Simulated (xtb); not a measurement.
**GFN2-xTB run of BSiPH5F (SMILES BP[SiH2]F)**

What is the vertical singlet–triplet gap of BSiPH5F at GFN2-xTB? 

The calculation is run with xtb 6.7.1.

16 further runs of the same task are left out: 16 set aside as unsound or not needed.

## 1. The system as given

The species is BSiPH5F (9 atoms), meant as a singlet with charge 0. SMILES: `BP[SiH2]F`. The shape is that of a GFN2-xTB optimisation. This is one conformer, not always the lowest.

Bond lengths: B1–P2 1.829 Å, P2–Si3 2.222 Å, Si3–F4 1.615 Å, B1–H5 1.168 Å, B1–H6 1.170 Å, P2–H7 1.380 Å, Si3–H8 1.453 Å, Si3–H9 1.454 Å. Some angles: B1–P2–Si3 106.7°, P2–Si3–F4 113.5°, B1–P2–H7 104.1°, Si3–P2–H7 100.8°, P2–B1–H5 120.8°, P2–B1–H6 118.2°, P2–Si3–H8 110.4°, P2–Si3–H9 108.8°, F4–Si3–H8 103.8°, F4–Si3–H9 103.4°.

## 2. Energy and forces at GFN2-xTB

The input, input.xyz:

```xyz
9

B     -0.53297000     1.19723000    -1.24443000
P      0.72573000     0.89203000     0.04695000
Si     0.08520000    -0.93135000     1.14399000
F     -0.28614000    -2.16900000     0.17441000
H     -0.21634000     1.42191000    -2.34604000
H     -1.65125000     1.29676000    -0.91398000
H      1.81279000     0.40474000    -0.65058000
H     -1.14665000    -0.67883000     1.87286000
H      1.20962000    -1.43349000     1.91682000
```

On the command line:

```console
$ xtb input.xyz --grad -u 0 -P 1 | tee out.txt
```

The program printed:

```text
* xtb version 6.7.1
[...]
          :  # basis functions                  33          :
[...]
          :  # electrons                        24          :
[...]
          :  Hamiltonian                  GFN2-xTB          :
[...]
          :  net charge                          0          :
          :  unpaired electrons                  0          :
[...]
   *** convergence criteria satisfied after 14 iterations ***
[...]
         ::                     SUMMARY                     ::
         :::::::::::::::::::::::::::::::::::::::::::::::::::::
         :: total energy             -12.816758427660 Eh    ::
         :: gradient norm              0.000400638266 Eh/a0 ::
         :: HOMO-LUMO gap              3.133443599118 eV    ::
         ::.................................................::
         :: SCC energy               -12.902728948705 Eh    ::
         :: -> isotropic ES            0.047313231941 Eh    ::
         :: -> anisotropic ES          0.001586021588 Eh    ::
         :: -> anisotropic XC          0.001343181912 Eh    ::
         :: -> dispersion             -0.005323197699 Eh    ::
         :: repulsion energy           0.085970521045 Eh    ::
         :: add. restraining           0.000000000000 Eh    ::
         :: total charge               0.000000000000 e     ::
         :::::::::::::::::::::::::::::::::::::::::::::::::::::
[...]
        12        2.0000           -0.3785196             -10.3000 (HOMO)
        13                         -0.2633677              -7.1666 (LUMO)
[...]
     #   Z          covCN         q      C6AA      α(0)
     1   5 B        2.835     0.246    17.600     7.006
     2  15 P        2.864    -0.279   173.428    23.666
     3  14 Si       3.476     0.544   100.484    19.455
     4   9 F        0.705    -0.260    11.886     4.071
     5   1 H        0.940    -0.094     5.340     3.613
     6   1 H        0.939    -0.103     5.654     3.718
     7   1 H        0.977     0.041     2.430     2.436
     8   1 H        0.921    -0.047     4.029     3.139
     9   1 H        0.921    -0.048     4.044     3.145
[...]
molecular dipole:
                 x           y           z       tot (Debye)
 q only:        0.089      -0.086       0.687
   full:        0.092       0.010       0.354       0.930
molecular quadrupole (traceless):
[...]
          | TOTAL ENERGY              -12.816758427660 Eh   |
          | GRADIENT NORM               0.000400638266 Eh/α |
          | HOMO-LUMO GAP               3.133443599118 eV   |
           -------------------------------------------------
[...]
```

Standard error:

```text
normal termination of xtb
```

Wall time 0.043 s (1 thread of AMD EPYC 9R14 (Zen 4), shared host).

## 3. The triplet, same level

The input, struc.xyz:

```xyz
9
start
B     -0.53297     1.19723    -1.24443
P      0.72573     0.89203     0.04695
Si     0.08520    -0.93135     1.14399
F     -0.28614    -2.16900     0.17441
H     -0.21634     1.42191    -2.34604
H     -1.65125     1.29676    -0.91398
H      1.81279     0.40474    -0.65058
H     -1.14665    -0.67883     1.87286
H      1.20962    -1.43349     1.91682
```

On the command line:

```console
$ xtb struc.xyz --grad --gfn2 --uhf 2 > struc.out 2> xtb.err
```

The program printed:

```text
* xtb version 6.7.1
[...]
          :  # basis functions                  33          :
[...]
          :  # electrons                        24          :
[...]
          :  Hamiltonian                  GFN2-xTB          :
[...]
          :  net charge                          0          :
          :  unpaired electrons                  2          :
[...]
   *** convergence criteria satisfied after 17 iterations ***
[...]
         ::                     SUMMARY                     ::
         :::::::::::::::::::::::::::::::::::::::::::::::::::::
         :: total energy             -12.682166919831 Eh    ::
         :: gradient norm              0.044837930867 Eh/a0 ::
         :: HOMO-LUMO gap              0.619837207746 eV    ::
         ::.................................................::
         :: SCC energy               -12.768137440876 Eh    ::
         :: -> isotropic ES            0.050791478556 Eh    ::
         :: -> anisotropic ES          0.001998364019 Eh    ::
         :: -> anisotropic XC          0.002056627918 Eh    ::
         :: -> dispersion             -0.005402088665 Eh    ::
         :: repulsion energy           0.085970521045 Eh    ::
         :: add. restraining           0.000000000000 Eh    ::
         :: total charge              -0.000000000000 e     ::
         :::::::::::::::::::::::::::::::::::::::::::::::::::::
[...]
        13        1.0000           -0.2329054              -6.3377 (HOMO)
        14        0.0000           -0.2101268              -5.7178 (LUMO)
[...]
     #   Z          covCN         q      C6AA      α(0)
     1   5 B        2.835     0.117    19.492     7.373
     2  15 P        2.864    -0.059   162.996    22.943
     3  14 Si       3.476     0.501   101.560    19.559
     4   9 F        0.705    -0.268    11.974     4.086
     5   1 H        0.940    -0.098     5.471     3.657
     6   1 H        0.939    -0.114     6.069     3.852
     7   1 H        0.977     0.031     2.560     2.500
     8   1 H        0.921    -0.051     4.106     3.169
     9   1 H        0.921    -0.061     4.373     3.270
[...]
molecular dipole:
                 x           y           z       tot (Debye)
 q only:        0.500       0.095       0.906
   full:        0.627       0.198       0.725       2.489
molecular quadrupole (traceless):
[...]
          | TOTAL ENERGY              -12.682166919831 Eh   |
          | GRADIENT NORM               0.044837930867 Eh/α |
          | HOMO-LUMO GAP               0.619837207746 eV   |
           -------------------------------------------------
[...]
```

Standard error:

```text
normal termination of xtb
```

Run time: 0.043 s. Hardware: 1 thread of AMD EPYC 9R14 (Zen 4), shared host.

## 4. Results

Level: GFN2-xTB.

| quantity | value |
| --- | --- |
| singlet: total energy | -12.81676 Eh |
| singlet: dipole moment | 0.93 D |
| singlet: HOMO energy | -10.30 eV |
| singlet: LUMO energy | -7.17 eV |
| singlet: HOMO–LUMO gap | 3.13 eV |
| singlet: dispersion energy | -13.98 kJ/mol |
| singlet: largest force on an atom | 0.012 eV/Å |
| singlet: mean polarisability (D4 model) | 70.2 bohr³ |
| triplet: total energy | -12.68217 Eh |
| triplet: dipole moment | 2.49 D |
| triplet: HOMO energy (partly filled) | -6.34 eV |
| triplet: LUMO energy | -5.72 eV |
| triplet: dispersion energy | -14.18 kJ/mol |
| triplet: largest force on an atom | 1.637 eV/Å |
| triplet: mean polarisability (D4 model) | 70.4 bohr³ |
| vertical energy of the triplet above the singlet | 3.662 eV |

What this shows: The method runs without spin polarisation, so open shells lack the exchange term that lowers high spin: such gaps come out too high and can have the wrong sign. At this shape the triplet lies 3.66 eV (84 kcal/mol) above the singlet. Mulliken charges (singlet) run from -0.28 on P2 to +0.54 on Si3.
